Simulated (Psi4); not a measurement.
# One shape, several levels: SnH3O (SMILES [OH][SnH2])

Wanted: a comparison of 5 runs (UHF/def2-SVP, UB97-3/STO-6G, UB3LYP/def2-SVP, U-r2SCANh/DZVP, UTPSS/def2-TZVP) of SnH3O. 

The calculation is run with Psi4 1.11.

4 further runs of the same task are left out: 2 that didn't finish, 2 set aside as unsound or not needed.

## Step 1: Starting point

The species is SnH3O (5 atoms), meant as a doublet with charge 0. SMILES: `[OH][SnH2]`. The coordinates come from a PBE0-D4/def2-TZVP relaxation. This is one conformer, not always the lowest.

Bond lengths: O1–Sn2 1.976 Å, O1–H3 0.960 Å, Sn2–H4 1.735 Å, Sn2–H5 1.722 Å. Angles: O1–Sn2–H4 106.9°, O1–Sn2–H5 101.9°, Sn2–O1–H3 113.3°, H4–Sn2–H5 111.7°.

## Step 2: A single-point energy at UHF/def2-SVP (core potential) (run 1)

h3osn.in

```
memory 1600 MB

molecule molecule1 {
  0 2
  O      0.707400    -0.732900     0.861900
  Sn     0.104500     0.308800    -0.705500
  H      0.368600    -1.631300     0.873200
  H     -1.606800     0.061300    -0.845900
  H      0.476300     1.920400    -0.224900
  units angstrom
  symmetry c1
}

set {
  basis def2-SVP
  reference uhf
  puream true
  e_convergence 1e-09
  d_convergence 1e-08
  scf_type pk
  maxiter 200
}

e_tot, wfn = energy("hf", return_wfn=True)
oeprop(wfn, "MULLIKEN_CHARGES", "DIPOLE", "LOWDIN_CHARGES", title="HF")
print_variables()
```

Started as:

```
$ psi4 -i h3osn.in -o h3osn.out -n 1
```

h3osn.out:

```text
[...]
    !!!  WARNING: ECP capability is in beta. Please check occupations closely.  !!!
[...]
  Running in c1 symmetry.
[...]
  Nuclear repulsion =   73.023538425356065
[...]
  Multiplicity = 2
[...]
  Nalpha       = 17
  Nbeta        = 16
[...]
    Number of basis functions: 55
[...]
   @UHF iter   1:  -289.73984807602125   -2.02867e+00   9.38371e-03 ADIIS/DIIS
[...]
   @UHF iter  15:  -289.85686206240672   -2.95586e-12   5.77087e-09 DIIS
[...]
   @S^2 Observed:                7.557269444E-01
[...]
  @UHF Final Energy:  -289.85686206240672
   => Energetics <=
    Nuclear Repulsion Energy =             73.0235384253560653
    One-Electron Energy =                -627.0718145837373640
    Two-Electron Energy =                 264.1914140959746078
    Total Energy =                       -289.8568620624067194
  UHF NO Occupations:
  HONO-2 :   15  A 1.9993508
  HONO-1 :   16  A 1.9984207
[...]
 Multipole Moments:
 ------------------------------------------------------------------------------------
     Multipole            Electronic (a.u.)      Nuclear  (a.u.)        Total (a.u.)
 ------------------------------------------------------------------------------------
 L = 1.  Multiply by 2.5417464519 to convert [e a0] to [Debye]
 Dipole X            :         -3.5668145            3.2399778           -0.3268367
 Dipole Y            :          8.8669954           -9.0966471           -0.2296517
 Dipole Z            :        -15.9956595           15.1996945           -0.7959650
 Magnitude           :                                                    0.8905742
[...]
  Mulliken Charges: (a.u.)
   Center  Symbol    Alpha    Beta     Spin     Total
       1     O     4.36323  4.29855  0.06468 -0.66178
       2    SN    10.98208 10.24038  0.74170  0.77754
       3     H     0.39649  0.40182 -0.00533  0.20169
       4     H     0.63819  0.53022  0.10797 -0.16841
       5     H     0.62001  0.52903  0.09098 -0.14904
   Total alpha = 17.00000, Total beta = 16.00000, Total charge = -0.00000
  Lowdin Charges: (a.u.)
   Center  Symbol    Alpha    Beta     Spin     Total
       1     O     4.22883  4.16414  0.06469 -0.39297
[...]
```

It took 3.9 s on 1 thread of Intel Xeon Platinum 8259CL at 2.50GHz (Skylake/Cascade Lake), shared host; peak memory 0.21 GiB.

## Step 3: Energy and forces at UB97-3/STO-6G (run 2)

calc.dat

```
memory 1600 MB

molecule {
  0 2
  O      0.707400    -0.732900     0.861900
  Sn     0.104500     0.308800    -0.705500
  H      0.368600    -1.631300     0.873200
  H     -1.606800     0.061300    -0.845900
  H      0.476300     1.920400    -0.224900
}

set reference uks
set scf_type pk
set e_convergence 1e-07

result, w = gradient('b97-3/STO-6G', return_wfn=True)
print_variables()
```

Started as:

```
$ psi4 -i calc.dat -o calc.out -n 1
```

calc.out:

```text
[...]
  Running in c1 symmetry.
[...]
  Nuclear repulsion =  156.040034920569610
[...]
  Multiplicity = 2
[...]
  Nalpha       = 31
  Nbeta        = 30
[...]
    Number of basis functions: 35
[...]
   @UKS iter   1: -6072.62049816667968   -2.48020e+00   1.43402e-02 ADIIS/DIIS
[...]
   @UKS iter  12: -6072.86444237864907    2.72848e-12   3.58420e-09 DIIS
[...]
   @S^2 Observed:                7.515379607E-01
[...]
  @UKS Final Energy: -6072.86444237864907
   => Energetics <=
    Nuclear Repulsion Energy =            156.0400349205696102
    One-Electron Energy =               -8706.9269430876320257
    Two-Electron Energy =                2604.5862020632725944
    DFT Exchange-Correlation Energy =    -126.5637362748605028
    Empirical Dispersion Energy =           0.0000000000000000
    VV10 Nonlocal Energy =                  0.0000000000000000
    Total Energy =                      -6072.8644423786499829
[...]
 Multipole Moments:
 ------------------------------------------------------------------------------------
     Multipole            Electronic (a.u.)      Nuclear  (a.u.)        Total (a.u.)
 ------------------------------------------------------------------------------------
 L = 1.  Multiply by 2.5417464519 to convert [e a0] to [Debye]
 Dipole X            :         -0.1517422           -0.0201876           -0.1719298
 Dipole Y            :          2.1510781           -2.5293262           -0.3782481
 Dipole Z            :         -5.2684823            4.9142298           -0.3542524
 Magnitude           :                                                    0.5460094
[...]
  -Total Gradient:
     Atom            X                  Y                   Z
    ------   -----------------  -----------------  -----------------
       1       -0.024477847503    -0.068297796580     0.001613705622
       2        0.016612554572    -0.005594355896    -0.011965677773
       3        0.026594955048     0.055178305052     0.008244364056
       4       -0.026616563313    -0.005919560024    -0.003253482787
       5        0.007626250233     0.024917753822     0.006087081831
[...]
```

Wall time 25 s (1 thread of Intel Xeon Platinum 8259CL at 2.50GHz (Skylake/Cascade Lake), shared host); peak memory 0.28 GiB.

Runs 3 to 4 aren't shown in full; the table further down has their settings and results.

## Step 4: The energy at UTPSS/def2-TZVP (core potential) (run 5)

calc.in

```
memory 1.6 GB

molecule {
  0 2
  O
  Sn 1 r2
  H 1 r3 2 a3
  H 2 r4 1 a4 3 d4
  H 2 r5 4 a5 1 d5

  r2 = 1.976201
  r3 = 0.960227
  a3 = 113.25808
  r4 = 1.734796
  a4 = 106.85405
  d4 = 47.40767
  r5 = 1.722343
  a5 = 111.65537
  d5 = -110.60594
  symmetry c1
  no_reorient
  no_com
}

set {
  reference uks
  puream true
  e_convergence 1e-09
  d_convergence 1e-08
  scf_type pk
  dft_radial_points 99
  dft_spherical_points 590
  maxiter 200
}

e, wfn = energy("tpss/def2-TZVP", return_wfn=True)
oeprop(wfn, "DIPOLE", "MULLIKEN_CHARGES", "LOWDIN_CHARGES", title="TPSS")
print_variables()
```

Started as:

```
$ psi4 -i calc.in -o calc.out -n 1
```

calc.out:

```text
[...]
    !!!  WARNING: ECP capability is in beta. Please check occupations closely.  !!!
[...]
  Running in c1 symmetry.
[...]
  Nuclear repulsion =   73.023535301535176
[...]
  Multiplicity = 2
[...]
  Nalpha       = 17
  Nbeta        = 16
[...]
    Number of basis functions: 99
[...]
 WARNING: Atomic UHF is not converging! Try casting from a smaller basis or call Rob at CCMST.
   -------------------------
[...]
   @UKS iter   1:  -290.84711624116812   -1.02435e+00   1.03773e-02 DIIS/ADIIS
[...]
   @UKS iter  15:  -291.25348270143166   -3.97904e-13   6.01756e-09 DIIS
[...]
   @S^2 Observed:                7.521768463E-01
[...]
  @UKS Final Energy:  -291.25348270143166
   => Energetics <=
    Nuclear Repulsion Energy =             73.0235353015351762
    One-Electron Energy =                -627.3509093260197460
    Two-Electron Energy =                 290.7443763595503583
    DFT Exchange-Correlation Energy =     -27.6704850364974355
    Empirical Dispersion Energy =           0.0000000000000000
    VV10 Nonlocal Energy =                  0.0000000000000000
    Total Energy =                       -291.2534827014316647
[...]
 Multipole Moments:
 ------------------------------------------------------------------------------------
     Multipole            Electronic (a.u.)      Nuclear  (a.u.)        Total (a.u.)
 ------------------------------------------------------------------------------------
 L = 1.  Multiply by 2.5417464519 to convert [e a0] to [Debye]
 Dipole X            :          2.5105102           -2.3978440            0.1126661
 Dipole Y            :         -0.0330350            0.5469512            0.5139161
 Dipole Z            :         18.1639483          -17.8389568            0.3249915
 Magnitude           :                                                    0.6184035
[...]
  Mulliken Charges: (a.u.)
   Center  Symbol    Alpha    Beta     Spin     Total
       1     O     4.37244  4.26720  0.10524 -0.63964
       2    SN    11.09943 10.42461  0.67482  0.47596
       3     H     0.34552  0.34684 -0.00132  0.30764
       4     H     0.59801  0.48043  0.11758 -0.07844
       5     H     0.58460  0.48091  0.10369 -0.06551
   Total alpha = 17.00000, Total beta = 16.00000, Total charge = -0.00000
  Lowdin Charges: (a.u.)
   Center  Symbol    Alpha    Beta     Spin     Total
       1     O     4.21744  4.10778  0.10966 -0.32522
[...]
```

It took 1.7 min on 1 thread of Intel Xeon Platinum 8259CL at 2.50GHz (Skylake/Cascade Lake), shared host; peak memory 0.73 GiB.

## Step 5: Overview of the runs

```
run                             level      task  core potential   energy (Eh)  dipole moment (D)  HOMO energy (eV)  LUMO energy (eV)  wall time
  1     UHF/def2-SVP (core potential)    energy            def2   -289.856862               2.26             -8.83              0.39      3.9 s
  2                     UB97-3/STO-6G  gradient            none  -6072.864442               1.39             -2.59              0.77       25 s
  3  UB3LYP/def2-SVP (core potential)  gradient            def2   -291.292753               1.64             -5.76             -3.40       29 s
  4                    U-r2SCANh/DZVP  gradient            none  -6101.677781               1.87             -5.83             -3.32       22 s
  5  UTPSS/def2-TZVP (core potential)    energy            def2   -291.253483               1.57             -5.18             -3.93    1.7 min
```

## Step 6: Summary of results

| quantity | value |
| --- | --- |
| run 5: total energy | -291.25348 Eh |
| run 5: dipole moment | 1.57 D |
| run 5: HOMO energy (highest over α and β) | -5.18 eV |
| run 5: LUMO energy (lowest over α and β) | -3.93 eV |
| run 5: ⟨S²⟩ | 0.752 |

The dipole moment (its size) runs from 1.39 D (UB97-3/STO-6G) to 2.26 D (UHF/def2-SVP). The two ends differ in method and basis and core potential. Totals of different functionals can't be ranked against each other. Some runs of one species differ in core potentials or relativity; totals across that change don't compare. In run 2 the basis is minimal, so the values are rough. In runs 2, 4 relativity is left out where basis or elements ask for it. All runs together took 3 min, the longest 1.7 min.
